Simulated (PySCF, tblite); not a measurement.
# C3H5AlO2: dynamics, then NMR shifts and electronic excitations on frames, part 2 of 2

tblite 0.8.0 and PySCF 2.14.0. Atoms count from 0. The steps go on from the part before.

### Step 8. Excited states and response: 625 fs, PBE0/def2-SVPD

The job: settings as JSON, then the geometry in Å.

```
{"job": {"kind": "uv", "xc": "PBE0", "basis": "def2-SVPD", "nstates": 5, "ntriplets": 0}, "charge": 0, "multiplicity": 1}
C      1.190300    -2.574800     0.760000
C      0.147600    -3.023900    -0.025800
O     -0.768100    -2.316400    -0.436400
Al    -0.498400    -0.402800    -0.395200
O      0.475300    -0.272600     1.034800
C      1.334900    -1.164100     1.052600
H      1.890900    -3.358400     1.125400
H      0.117700    -4.126100    -0.230600
H      0.676200    -0.317200    -1.491200
H     -1.681100     0.709900    -0.599000
H      2.286100    -0.923300     1.396300
```

Method: TDDFT PBE0/def2-SVPD, vertical, gas phase, core orbitals frozen in the response.

Standard output:

```text
coarse grid: 10160 points
cycle   1  E = -509.3361971934  dE =  1.048e+00  |g| = 8.204e-01  |ddm| = 4.989e+00
cycle   2  E = -509.0355890024  dE =  3.006e-01  |g| = 1.498e+00  |ddm| = 2.611e+00
cycle   3  E = -509.4609855278  dE = -4.254e-01  |g| = 1.498e-01  |ddm| = 1.932e+00
cycle   4  E = -509.4658208621  dE = -4.835e-03  |g| = 6.371e-02  |ddm| = 3.081e-01
cycle   5  E = -509.4667278859  dE = -9.070e-04  |g| = 1.501e-02  |ddm| = 9.272e-02
cycle   6  E = -509.4667660802  dE = -3.819e-05  |g| = 6.988e-03  |ddm| = 2.952e-02
cycle   7  E = -509.4667757885  dE = -9.708e-06  |g| = 1.511e-03  |ddm| = 9.597e-03
final grid: 94792 points
cycle   8  E = -509.5495167325  dE = -9.648e-06  |g| = 1.085e-02  |ddm| = 9.667e-02
cycle   9  E = -509.5494630336  dE =  5.370e-05  |g| = 1.967e-02  |ddm| = 3.440e-02
cycle  10  E = -509.5495390872  dE = -7.605e-05  |g| = 7.855e-04  |ddm| = 2.415e-02
cycle  11  E = -509.5495392530  dE = -1.658e-07  |g| = 1.718e-04  |ddm| = 1.893e-03
cycle  12  E = -509.5495392588  dE = -5.815e-09  |g| = 6.004e-05  |ddm| = 4.434e-04
cycle  13  E = -509.5495392595  dE = -6.615e-10  |g| = 3.278e-05  |ddm| = 1.450e-04
cycle  14  E = -509.5495392597  dE = -2.315e-10  |g| = 1.005e-05  |ddm| = 5.121e-05
converged SCF energy = -509.5495392597

Static polarisability (au): isotropic 68.144, principal 50.833 72.313 81.285

Singlet excitations
state   eV       nm        f      main configurations
  1   3.5483    349.4   0.00810   H->L 0.96
  2   4.4844    276.5   0.03688   H-2->L 0.59, H-1->L 0.30
  3   4.7198    262.7   0.10144   H-1->L 0.64, H-2->L 0.32
  4   5.5146    224.8   0.01096   H-3->L 0.79, H-4->L 0.12
  5   6.2948    197.0   0.01597   H-4->L 0.68, H->L+1 0.17, H-3->L 0.10
```

Run time: 15 s. Hardware: 1 thread of Arm Neoverse V1, shared host; peak memory 0.73 GiB.

In short: HOMO -7.31 eV, LUMO -2.59 eV; lowest singlet 3.55 eV.

### Step 9. Shielding tensors: 800 fs, PBE0/pcSseg-1

The job: settings as JSON, then the geometry in Å.

```
{"job": {"kind": "nmr", "xc": "PBE0", "basis": "pcSseg-1", "pop": false}, "charge": 0, "multiplicity": 1}
C      0.467900    -1.382500     1.374200
C     -0.352600    -2.347900     0.720700
O     -0.719800    -2.239200    -0.467600
Al    -0.773400    -0.474700    -1.641500
O      0.292200     0.055600    -0.370700
C      0.813000    -0.265200     0.781200
H      0.705000    -1.461000     2.422000
H     -0.819900    -3.165400     1.383700
H     -0.152600    -0.668200    -3.036000
H     -2.413000    -0.216700    -1.452000
H      1.329100     0.471400     1.353500
```

Method: GIAO PBE0/pcSseg-1 NMR shielding, non-relativistic, gas phase.

Standard output:

```text
coarse grid: 10160 points
cycle   1  E = -509.5632584826  dE =  9.450e-01  |g| = 9.197e-01  |ddm| = 3.040e+00
cycle   2  E = -509.1279679639  dE =  4.353e-01  |g| = 1.765e+00  |ddm| = 1.977e+00
cycle   3  E = -509.7132224832  dE = -5.853e-01  |g| = 1.891e-01  |ddm| = 1.541e+00
cycle   4  E = -509.7207775844  dE = -7.555e-03  |g| = 7.443e-02  |ddm| = 2.131e-01
cycle   5  E = -509.7218490096  dE = -1.071e-03  |g| = 2.489e-02  |ddm| = 6.441e-02
cycle   6  E = -509.7219563843  dE = -1.074e-04  |g| = 8.695e-03  |ddm| = 2.306e-02
cycle   7  E = -509.7219704802  dE = -1.410e-05  |g| = 1.693e-03  |ddm| = 6.936e-03
cycle   8  E = -509.7219710660  dE = -5.858e-07  |g| = 5.742e-04  |ddm| = 1.729e-03
final grid: 94792 points
cycle   9  E = -509.7775167948  dE = -2.507e-06  |g| = 1.247e-02  |ddm| = 1.704e-02
cycle  10  E = -509.7774411206  dE =  7.567e-05  |g| = 2.353e-02  |ddm| = 2.243e-02
cycle  11  E = -509.7775445057  dE = -1.034e-04  |g| = 1.575e-03  |ddm| = 1.656e-02
cycle  12  E = -509.7775449815  dE = -4.758e-07  |g| = 3.783e-04  |ddm| = 1.295e-03
cycle  13  E = -509.7775450065  dE = -2.505e-08  |g| = 1.308e-04  |ddm| = 3.885e-04
cycle  14  E = -509.7775450097  dE = -3.128e-09  |g| = 4.159e-05  |ddm| = 1.260e-04
cycle  15  E = -509.7775450101  dE = -3.951e-10  |g| = 1.350e-05  |ddm| = 4.591e-05
converged SCF energy = -509.7775450101

GIAO shielding tensors (ppm)
atom      isotropic    diamagn.    paramagn.     s11        s22        s33       span
  0 C       74.055     264.702    -190.647    -39.133    113.803    147.496    186.629
  1 C      -15.416     247.089    -262.505   -113.067    -33.946    100.764    213.832
  2 O     -127.088     402.102    -529.189   -484.665   -244.481    347.883    832.547
  3 Al     436.843     793.528    -356.685    356.249    405.417    548.863    192.614
  4 O      111.429     400.966    -289.536    -31.315     14.329    351.274    382.590
  5 C       11.299     247.814    -236.515    -94.366     19.049    109.214    203.580
  6 H       26.163      31.675      -5.512     24.291     26.133     28.065      3.774
  7 H       21.679      25.004      -3.326     19.213     22.042     23.781      4.567
  8 H       26.948      28.881      -1.933     24.230     24.882     31.731      7.500
  9 H       26.197      28.250      -2.053     23.796     24.555     30.242      6.446
 10 H       24.204      30.652      -6.448     21.346     24.686     26.582      5.236
```

It took 10 s on 1 thread of Arm Neoverse V1, shared host; peak memory 0.68 GiB.

Key values: δ C1 202.3, C5 175.6, C0 112.9, O2 463.2, H7 10.04, H10 7.51 ppm.

### Step 10. Ultraviolet spectrum: 800 fs, PBE0/def2-SVPD

Settings changed since step 9:

```diff
@@ -1,2 +1,2 @@
-{"job": {"kind": "nmr", "xc": "PBE0", "basis": "pcSseg-1", "pop": false}, "charge": 0, "multiplicity": 1}
+{"job": {"kind": "uv", "xc": "PBE0", "basis": "def2-SVPD", "nstates": 5, "ntriplets": 0}, "charge": 0, "multiplicity": 1}
 C      0.467900    -1.382500     1.374200
```

Method: TDDFT PBE0/def2-SVPD, vertical, gas phase, core orbitals frozen in the response.

Standard output:

```text
coarse grid: 10160 points
cycle   1  E = -509.3165386556  dE =  8.997e-01  |g| = 8.787e-01  |ddm| = 5.177e+00
cycle   2  E = -508.8751650648  dE =  4.414e-01  |g| = 1.734e+00  |ddm| = 3.849e+00
cycle   3  E = -509.4630012355  dE = -5.878e-01  |g| = 1.731e-01  |ddm| = 2.791e+00
cycle   4  E = -509.4694376578  dE = -6.436e-03  |g| = 7.354e-02  |ddm| = 3.695e-01
cycle   5  E = -509.4705626961  dE = -1.125e-03  |g| = 2.221e-02  |ddm| = 1.256e-01
cycle   6  E = -509.4706545731  dE = -9.188e-05  |g| = 8.299e-03  |ddm| = 3.768e-02
cycle   7  E = -509.4706682529  dE = -1.368e-05  |g| = 1.446e-03  |ddm| = 1.395e-02
cycle   8  E = -509.4706686986  dE = -4.458e-07  |g| = 5.724e-04  |ddm| = 2.803e-03
final grid: 94792 points
cycle   9  E = -509.5538855046  dE = -4.608e-06  |g| = 1.152e-02  |ddm| = 9.343e-02
cycle  10  E = -509.5538158541  dE =  6.965e-05  |g| = 2.194e-02  |ddm| = 4.115e-02
cycle  11  E = -509.5539108002  dE = -9.495e-05  |g| = 1.442e-03  |ddm| = 2.911e-02
cycle  12  E = -509.5539112348  dE = -4.346e-07  |g| = 3.174e-04  |ddm| = 2.312e-03
cycle  13  E = -509.5539112528  dE = -1.802e-08  |g| = 1.284e-04  |ddm| = 6.307e-04
cycle  14  E = -509.5539112561  dE = -3.275e-09  |g| = 3.638e-05  |ddm| = 2.219e-04
cycle  15  E = -509.5539112564  dE = -3.155e-10  |g| = 1.418e-05  |ddm| = 8.004e-05
converged SCF energy = -509.5539112564

Static polarisability (au): isotropic 69.103, principal 52.760 73.632 80.916

Singlet excitations
state   eV       nm        f      main configurations
  1   3.8801    319.5   0.00137   H-1->L 0.92
  2   4.0017    309.8   0.02267   H->L 0.95
  3   5.2687    235.3   0.13366   H-2->L 0.90
  4   5.7048    217.3   0.00048   H-4->L 0.54, H-3->L 0.42
  5   6.1576    201.4   0.01351   H->L+1 0.94
```

Run time: 15 s. Hardware: 1 thread of Arm Neoverse V1, shared host; peak memory 0.73 GiB.

This run: HOMO -7.33 eV, LUMO -2.39 eV; lowest singlet 3.88 eV.

### Step 11. NMR shieldings: 1000 fs, PBE0/pcSseg-1

The job: settings as JSON, then the geometry in Å.

```
{"job": {"kind": "nmr", "xc": "PBE0", "basis": "pcSseg-1", "pop": false}, "charge": 0, "multiplicity": 1}
C      0.479200    -1.170600     0.956100
C     -0.925200    -1.241400     0.890500
O     -1.703200    -1.297400    -0.092100
Al    -1.019900    -1.049400    -1.825400
O      0.742300    -0.544000    -1.339100
C      1.157400    -0.597700    -0.142100
H      1.036100    -1.215300     1.833700
H     -1.357200    -1.276900     1.920300
H     -0.897100    -2.449700    -2.651800
H     -1.774200     0.372400    -2.133900
H      2.162600    -0.247800     0.065800
```

Level: GIAO PBE0/pcSseg-1 NMR shielding, non-relativistic, gas phase.

Standard output:

```text
coarse grid: 10160 points
cycle   1  E = -509.6007750525  dE =  8.878e-01  |g| = 8.689e-01  |ddm| = 3.034e+00
cycle   2  E = -509.2331298427  dE =  3.676e-01  |g| = 1.647e+00  |ddm| = 1.728e+00
cycle   3  E = -509.7334616953  dE = -5.003e-01  |g| = 1.764e-01  |ddm| = 1.316e+00
cycle   4  E = -509.7403716240  dE = -6.910e-03  |g| = 6.325e-02  |ddm| = 1.970e-01
cycle   5  E = -509.7412907356  dE = -9.191e-04  |g| = 1.321e-02  |ddm| = 5.271e-02
cycle   6  E = -509.7413246427  dE = -3.391e-05  |g| = 5.006e-03  |ddm| = 1.321e-02
cycle   7  E = -509.7413289595  dE = -4.317e-06  |g| = 2.104e-03  |ddm| = 5.212e-03
final grid: 94792 points
cycle   8  E = -509.7951938302  dE = -8.112e-07  |g| = 1.312e-02  |ddm| = 1.835e-02
cycle   9  E = -509.7951083259  dE =  8.550e-05  |g| = 2.490e-02  |ddm| = 2.405e-02
cycle  10  E = -509.7952247758  dE = -1.164e-04  |g| = 9.916e-04  |ddm| = 1.744e-02
cycle  11  E = -509.7952250044  dE = -2.286e-07  |g| = 1.952e-04  |ddm| = 1.173e-03
cycle  12  E = -509.7952250115  dE = -7.084e-09  |g| = 7.036e-05  |ddm| = 1.708e-04
cycle  13  E = -509.7952250124  dE = -8.797e-10  |g| = 3.201e-05  |ddm| = 7.203e-05
cycle  14  E = -509.7952250125  dE = -1.772e-10  |g| = 1.035e-05  |ddm| = 2.905e-05
converged SCF energy = -509.7952250125

GIAO shielding tensors (ppm)
atom      isotropic    diamagn.    paramagn.     s11        s22        s33       span
  0 C       72.668     265.406    -192.739    -54.003    127.103    144.903    198.906
  1 C       -4.109     246.089    -250.198   -104.301    -20.972    112.945    217.246
  2 O       24.841     398.333    -373.492   -180.837   -105.490    360.850    541.687
  3 Al     443.945     793.400    -349.455    391.396    394.284    546.155    154.759
  4 O       14.572     398.707    -384.136   -196.236   -106.148    346.099    542.336
  5 C       -8.210     247.879    -256.089   -114.456    -19.811    109.637    224.093
  6 H       26.109      34.441      -8.332     22.980     27.044     28.304      5.324
  7 H       23.144      27.209      -4.065     20.117     23.136     26.178      6.061
  8 H       26.307      27.298      -0.991     23.996     24.396     30.529      6.533
  9 H       26.428      28.688      -2.260     23.857     24.750     30.678      6.821
 10 H       23.551      29.655      -6.104     21.412     23.168     26.074      4.662
```

It took 10 s on 1 thread of Arm Neoverse V1, shared host; peak memory 0.68 GiB.

Key values: δ C5 195.1, C1 191.0, C0 114.3, O4 321.5, H7 8.57, H10 8.17 ppm.

### Step 12. Excited states and response: 1000 fs, PBE0/def2-SVPD

Settings changed since step 11:

```diff
@@ -1,2 +1,2 @@
-{"job": {"kind": "nmr", "xc": "PBE0", "basis": "pcSseg-1", "pop": false}, "charge": 0, "multiplicity": 1}
+{"job": {"kind": "uv", "xc": "PBE0", "basis": "def2-SVPD", "nstates": 5, "ntriplets": 0}, "charge": 0, "multiplicity": 1}
 C      0.479200    -1.170600     0.956100
```

Level: TDDFT PBE0/def2-SVPD, vertical, gas phase, core orbitals frozen in the response.

Standard output:

```text
coarse grid: 10160 points
cycle   1  E = -509.3560646138  dE =  8.413e-01  |g| = 8.308e-01  |ddm| = 4.677e+00
cycle   2  E = -508.9909865733  dE =  3.651e-01  |g| = 1.606e+00  |ddm| = 2.409e+00
cycle   3  E = -509.4851161766  dE = -4.941e-01  |g| = 1.642e-01  |ddm| = 1.736e+00
cycle   4  E = -509.4912198233  dE = -6.104e-03  |g| = 6.272e-02  |ddm| = 3.923e-01
cycle   5  E = -509.4921584317  dE = -9.386e-04  |g| = 1.173e-02  |ddm| = 1.050e-01
cycle   6  E = -509.4921864728  dE = -2.804e-05  |g| = 5.249e-03  |ddm| = 2.826e-02
cycle   7  E = -509.4921918865  dE = -5.414e-06  |g| = 1.846e-03  |ddm| = 7.429e-03
final grid: 94792 points
cycle   8  E = -509.5736223776  dE = -4.260e-06  |g| = 1.154e-02  |ddm| = 7.260e-02
cycle   9  E = -509.5735510778  dE =  7.130e-05  |g| = 2.211e-02  |ddm| = 3.638e-02
cycle  10  E = -509.5736481158  dE = -9.704e-05  |g| = 8.110e-04  |ddm| = 2.430e-02
cycle  11  E = -509.5736482866  dE = -1.708e-07  |g| = 1.629e-04  |ddm| = 1.660e-03
cycle  12  E = -509.5736482917  dE = -5.073e-09  |g| = 6.455e-05  |ddm| = 3.772e-04
cycle  13  E = -509.5736482924  dE = -7.376e-10  |g| = 3.473e-05  |ddm| = 1.214e-04
cycle  14  E = -509.5736482926  dE = -2.408e-10  |g| = 8.851e-06  |ddm| = 4.741e-05
converged SCF energy = -509.5736482926

Static polarisability (au): isotropic 69.496, principal 55.181 75.034 78.274

Singlet excitations
state   eV       nm        f      main configurations
  1   3.9468    314.1   0.02477   H->L 0.96
  2   4.6244    268.1   0.00180   H-2->L 0.95
  3   5.2346    236.9   0.11814   H-1->L 0.78, H-3->L 0.12
  4   5.4445    227.7   0.03105   H-3->L 0.82, H-1->L 0.12
  5   6.3497    195.3   0.06625   H->L+1 0.96
```

Run time: 14 s. Hardware: 1 thread of Arm Neoverse V1, shared host; peak memory 0.73 GiB.

In short: HOMO -7.33 eV, LUMO -2.40 eV; lowest singlet 3.95 eV.

### Step 13. Comparing the runs: NMR shifts

Shifts (ppm) of some atoms, chosen among heavy atoms and hydrogens apart, with basis size and wall time:

```
  frame     C5     C1   H10    H6     O4     O2   Al3  functions   time
 250 fs  199.3  193.7  9.11  5.39  397.2  277.2  60.3        134   10 s
 425 fs  200.8  194.5  7.63  5.07  374.3  299.1  59.2        134  9.8 s
 625 fs  201.6  187.1  8.02  6.81  298.1  309.6  40.4        134  9.7 s
 800 fs  175.6  202.3  7.51  5.55  224.6  463.2  53.1        134   10 s
1000 fs  195.1  191.0  8.17  5.61  321.5  311.2  46.0        134   10 s
```

### Step 14. Side by side: electronic excitations

Excitations and ground-state properties, with basis size and wall time:

```
  frame  lowest singlet (eV)  brightest (eV)      f  gap (eV)  α (Å³)  μ (D)  functions  time
 250 fs                 3.59            4.98  0.113      4.57   10.17   4.10        170  14 s
 425 fs                 3.51            5.29  0.119      4.56    9.96   3.91        170  15 s
 625 fs                 3.55            4.72  0.101      4.73   10.10   4.05        170  15 s
 800 fs                 3.88            5.27  0.134      4.94   10.24   3.74        170  15 s
1000 fs                 3.95            5.23  0.118      4.93   10.30   3.96        170  14 s
```

### Step 15. Results

The summary covers parts 1 to 2.

```
                                         quantity                             value
                                       thermostat                             600 K
                    mean temperature, second half                             748 K
          mean potential energy above the minimum                           0.87 eV
   13C shifts against TMS (PBE0/pcSseg-1, 250 fs)           199.3, 193.7, 120.1 ppm
    1H shifts against TMS (PBE0/pcSseg-1, 250 fs)  9.82, 9.11, 5.39, 5.31, 4.05 ppm
   17O shifts against H2O (PBE0/pcSseg-1, 250 fs)                  397.2, 277.2 ppm
27Al shifts against AlH4- (PBE0/pcSseg-1, 250 fs)                          60.3 ppm
          lowest singlet (PBE0/def2-SVPD, 250 fs)       3.59 eV (345 nm), f = 0.026
         brightest single state of those computed       state 3, 4.98 eV, f = 0.113
                         range of the shift of O2                277.2 to 463.2 ppm
                      range of the lowest singlet                   3.51 to 3.95 eV
```

What this shows: In the second half the potential energy averages 0.87 eV above the minimum; equipartition over 27 harmonic modes at 600 K would give 0.70 eV. With 11 atoms the temperature swings widely (343 to 1014 K). Shifts at one fixed geometry are not the observed spectrum, which averages over the motion. In the first frame run (250 fs): The widest tensor belongs to O4: span 723 ppm, with a paramagnetic part of -462 ppm. The lowest singlet, at 3.59 eV, is HOMO→LUMO 0.95 and is weak; of the 5 states computed, the strongest absorption comes from state 3 at 4.98 eV. Across the 5 runs the shift of O2 moves most, between 277.2 (250 fs) and 463.2 ppm (800 fs). The lowest singlet runs from 3.51 eV (425 fs) to 3.95 eV (1000 fs), while the orbital gap spans 4.56 to 4.94 eV. The lowest state need not be the same one in every run.
